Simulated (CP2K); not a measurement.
# C2H7B2N (SMILES BC1BNC1) at PM6

What is the vertical electron affinity of C2H7B2N at PM6? Input form: an ASE script.

The calculation is run with CP2K 2026.2.

4 further runs of the same task are left out: 1 that didn't finish, 3 set aside as unsound or not needed.

### Step 1. The structure to begin with

The species is C2H7B2N (12 atoms), meant as a singlet with charge 0. SMILES: `BC1BNC1`. Geometry: relaxed at PBE0-D4/def2-TZVP.

Bond lengths: B1–C2 1.514 Å, C2–B3 1.641 Å, B3–N4 1.385 Å, C2–C5 1.544 Å, N4–C5 1.456 Å, B1–H6 1.202 Å, B1–H7 1.198 Å, C2–H8 1.092 Å, B3–H9 1.191 Å, N4–H10 1.006 Å, C5–H11 1.094 Å, C5–H12 1.094 Å. Some angles: B1–C2–B3 101.5°, B1–C2–C5 120.8°, B3–C2–C5 82.1°, C2–B3–N4 90.8°, B3–N4–C5 94.9°, C2–C5–N4 92.2°, B1–C2–H8 117.4°, B3–C2–H8 110.8°, C5–C2–H8 115.8°, C2–B1–H6 120.3°.

### Step 2. Energy and forces at PM6

run.py

```python
import numpy as np
from ase import Atoms
from ase.calculators.cp2k import CP2K

atoms = Atoms(['B', 'C', 'B', 'N', 'C', 'H', 'H', 'H', 'H', 'H', 'H', 'H'],
              positions=[(-1.229000, -0.903400, 0.807200),
                         (-0.692100, 0.302000, 0.065100),
                         (0.758100, 0.520700, 0.800800),
                         (1.419000, 0.319200, -0.400100),
                         (0.204600, 0.128900, -1.179800),
                         (-0.815800, -2.003700, 0.556800),
                         (-1.995100, -0.768500, 1.718800),
                         (-1.286200, 1.217400, 0.098500),
                         (1.158800, 0.765300, 1.895700),
                         (2.366200, 0.314200, -0.739400),
                         (0.050500, 0.906900, -1.933600),
                         (0.138100, -0.854300, -1.655900)])
atoms.set_cell([12.4, 11.2, 11.8])
atoms.center()
inp = """
&FORCE_EVAL
   METHOD QUICKSTEP
   &DFT
      CHARGE 0
      MULTIPLICITY 1
      &QS
         METHOD PM6
         EPS_DEFAULT 1.0E-10
         &SE
            &COULOMB
               CUTOFF [angstrom] 50
               RC_RANGE [angstrom] 0
            &END COULOMB
            &EXCHANGE
               CUTOFF [angstrom] 50
               RC_RANGE [angstrom] 0
            &END EXCHANGE
         &END SE
      &END QS
      &POISSON
         PERIODIC NONE
         POISSON_SOLVER ANALYTIC
      &END POISSON
      &SCF
         SCF_GUESS ATOMIC
         EPS_SCF 1.0E-06
         MAX_SCF 100
         ADDED_MOS 2
         &DIAGONALIZATION
            ALGORITHM STANDARD
         &END DIAGONALIZATION
         &MIXING
            METHOD DIRECT_P_MIXING
            ALPHA 0.4
         &END MIXING
      &END SCF
      ! extra output
      &PRINT
         &MOMENTS
            PERIODIC F
            REFERENCE COM
            MAX_MOMENT 1
         &END MOMENTS
         &MO ON
            ENERGIES T
            OCCUPATION_NUMBERS T
            NDIGITS 6
            &EACH
               QS_SCF 0
            &END EACH
            ADD_LAST NUMERIC
         &END MO
         &HIRSHFELD OFF
         &END HIRSHFELD
      &END PRINT
   &END DFT
   ! structure
   &SUBSYS
   &END SUBSYS
&END FORCE_EVAL
"""
cp2k = CP2K(command="cp2k.psmp -s", label="qs", inp=inp, basis_set=None, basis_set_file=None, potential_file=None, pseudo_potential=None, xc=None, cutoff=None, max_scf=None, charge=None, uks=False,
            force_eval_method=None, print_level="LOW", poisson_solver=None, stress_tensor=False)
atoms.calc = cp2k
print("E / eV:", round(atoms.get_potential_energy(), 6))
forces = atoms.get_forces()
print(np.array2string(forces, precision=5, suppress_small=True))
print("largest force / (eV/A): %.4f" % np.linalg.norm(forces, axis=1).max())
```

Started as:

```bash
$ OMP_NUM_THREADS=1 python run.py
```

Standard output:

```text
E / eV: -629.899802
[[-0.12266 -0.98901  0.48219]
 [ 0.2816   0.81315  0.1475 ]
 [ 0.00371  0.0147   1.1009 ]
 [ 1.96346  0.13779  0.05659]
 [-1.06139 -0.2256  -0.4268 ]
 [-0.20003  0.42956  0.00848]
 [ 0.24736  0.0763  -0.34319]
 [-0.22325 -0.05053 -0.16418]
 [-0.3092  -0.08241 -0.3011 ]
 [-0.3731  -0.00035  0.05209]
 [-0.11451  0.16742 -0.37263]
 [-0.09199 -0.29103 -0.23984]]
largest force / (eV/A): 1.9691
```

qs.out:

```text
CP2K| version string:                                       CP2K version 2026.2
 CP2K| Input file name                                                    qs.inp

[... 19 lines left out ...]
 *** WARNING in qs_kind_types.F:2264 :: Information provided in the input ***
[... 5 lines left out ...]
 *** WARNING in qs_kind_types.F:2264 :: Information provided in the input ***
[... 75 lines left out ...]
  *** SCF run converged in    17 steps ***
[... 9 lines left out ...]
  Heat of formation [kcal/mol]:                                12.97187453518834
[... 14 lines left out ...]
 SE_DIPOLE| Moment [a.u.]          -0.57600054      -0.19470358       0.61134358
[... 1 line left out ...]
 SE_DIPOLE| Derivative [a.u.]       0.00000000       0.00000000       0.00000000
[... 27 lines left out ...]
 -------------------------------------------------------------------------------
```

It took 1.3 s on 1 thread of Arm Neoverse N1, shared host; peak memory 0.14 GiB.

### Step 3. The doublet anion

job.py

```python
import numpy as np
from ase import Atoms
from ase.calculators.cp2k import CP2K

atoms = Atoms(['B', 'C', 'B', 'N', 'C', 'H', 'H', 'H', 'H', 'H', 'H', 'H'],
              positions=[(-1.229000, -0.903400, 0.807200),
                         (-0.692100, 0.302000, 0.065100),
                         (0.758100, 0.520700, 0.800800),
                         (1.419000, 0.319200, -0.400100),
                         (0.204600, 0.128900, -1.179800),
                         (-0.815800, -2.003700, 0.556800),
                         (-1.995100, -0.768500, 1.718800),
                         (-1.286200, 1.217400, 0.098500),
                         (1.158800, 0.765300, 1.895700),
                         (2.366200, 0.314200, -0.739400),
                         (0.050500, 0.906900, -1.933600),
                         (0.138100, -0.854300, -1.655900)])
atoms.set_cell([12.4, 11.2, 11.8])
atoms.center()
cp2k_input = """
&FORCE_EVAL
    METHOD QS
    &DFT
        CHARGE -1
        MULTIPLICITY 2
        UKS T
        &QS
            METHOD PM6
            EPS_DEFAULT 1.0E-10
            &SE
                &COULOMB
                    CUTOFF [angstrom] 50
                    RC_RANGE [angstrom] 0
                &END COULOMB
                &EXCHANGE
                    CUTOFF [angstrom] 50
                    RC_RANGE [angstrom] 0
                &END EXCHANGE
            &END SE
        &END QS
        &POISSON
            PERIODIC NONE
            POISSON_SOLVER ANALYTIC
        &END POISSON
        &SCF
            SCF_GUESS ATOMIC
            EPS_SCF 1.0E-06
            MAX_SCF 150
            ADDED_MOS 2
            &DIAGONALIZATION
                ALGORITHM STANDARD
            &END DIAGONALIZATION
            &MIXING
                METHOD DIRECT_P_MIXING
                ALPHA 0.4
            &END MIXING
        &END SCF
        &PRINT
            &MOMENTS
                PERIODIC F
                REFERENCE COM
                MAX_MOMENT 1
            &END MOMENTS
            &MO ON
                ENERGIES T
                OCCUPATION_NUMBERS T
                NDIGITS 6
                &EACH
                    QS_SCF 0
                &END EACH
                ADD_LAST NUMERIC
            &END MO
            &HIRSHFELD OFF
            &END HIRSHFELD
        &END PRINT
    &END DFT
    &SUBSYS
    &END SUBSYS
&END FORCE_EVAL
"""
calc = CP2K(command="cp2k.psmp -s", label="run", inp=cp2k_input, basis_set=None, basis_set_file=None, potential_file=None, pseudo_potential=None, xc=None, cutoff=None, max_scf=None, charge=None, uks=False,
            force_eval_method=None, print_level="LOW", poisson_solver=None, stress_tensor=False)
atoms.calc = calc
print("E / eV:", round(atoms.get_potential_energy(), 6))
forces = atoms.get_forces()
print(np.array2string(forces, precision=5, suppress_small=True))
print("largest force / (eV/A): %.4f" % np.linalg.norm(forces, axis=1).max())
```

Started as:

```bash
$ OMP_NUM_THREADS=1 python job.py
```

Standard output:

```text
E / eV: -630.195694
[[-0.29203 -1.18877  0.29275]
 [ 0.37804  0.92118  0.89672]
 [-0.81834  0.31634  1.28818]
 [ 2.41469  0.22509 -0.39633]
 [-0.80486 -0.23635 -0.83238]
 [-0.20725  0.56779  0.12847]
 [ 0.3727   0.03755 -0.4395 ]
 [-0.23037 -0.13233 -0.22802]
 [-0.11293 -0.21178 -0.34004]
 [-0.52805 -0.1782   0.08129]
 [-0.05008  0.10669 -0.33296]
 [-0.12153 -0.22719 -0.11819]]
largest force / (eV/A): 2.4573
```

run.out:

```text
CP2K| version string:                                       CP2K version 2026.2
 CP2K| Input file name                                                   run.inp

[... 16 lines left out ...]
 *** WARNING in qs_kind_types.F:2264 :: Information provided in the input ***
[... 5 lines left out ...]
 *** WARNING in qs_kind_types.F:2264 :: Information provided in the input ***
[... 66 lines left out ...]
  Step     Update method      Time    Convergence         Total energy    Change
[... 29 lines left out ...]
  Total energy [eV]:                                         -630.19569420019650
[... 28 lines left out ...]
 SE_DIPOLE| Dipole type                                             non-periodic
[... 1 line left out ...]
 SE_DIPOLE| Moment [Debye]         -5.40850721      -3.25748661       4.74433016
[... 25 lines left out ...]
 dbcsr_finalize                     731 11.0    0.002    0.002    0.009    0.009
[... 2 lines left out ...]
 -------------------------------------------------------------------------------
```

Run time: 1.4 s. Hardware: 1 thread of Arm Neoverse N1, shared host; peak memory 0.14 GiB.

### Step 4. What came out

At PM6:

| quantity | value |
| --- | --- |
| singlet C2H7B2N: total energy | -23.14839 Eh |
| singlet C2H7B2N: dipole moment | 2.19 D |
| singlet C2H7B2N: HOMO energy | -10.26 eV |
| singlet C2H7B2N: LUMO energy | 0.16 eV |
| singlet C2H7B2N: HOMO–LUMO gap | 10.42 eV |
| singlet C2H7B2N: heat of formation | 13.0 kcal/mol |
| doublet anion: total energy | -23.15927 Eh |
| doublet anion: HOMO energy (highest over α and β) | -0.76 eV |
| doublet anion: LUMO energy (lowest over α and β) | 5.80 eV |
| doublet anion: heat of formation | 6.1 kcal/mol |
| vertical electron affinity (to the doublet anion) | 0.296 eV |

What this shows: At fixed nuclei the extra electron is bound by 0.30 eV (28.5 kJ/mol). A minimal valence basis can't be trusted even for the sign of an electron affinity.
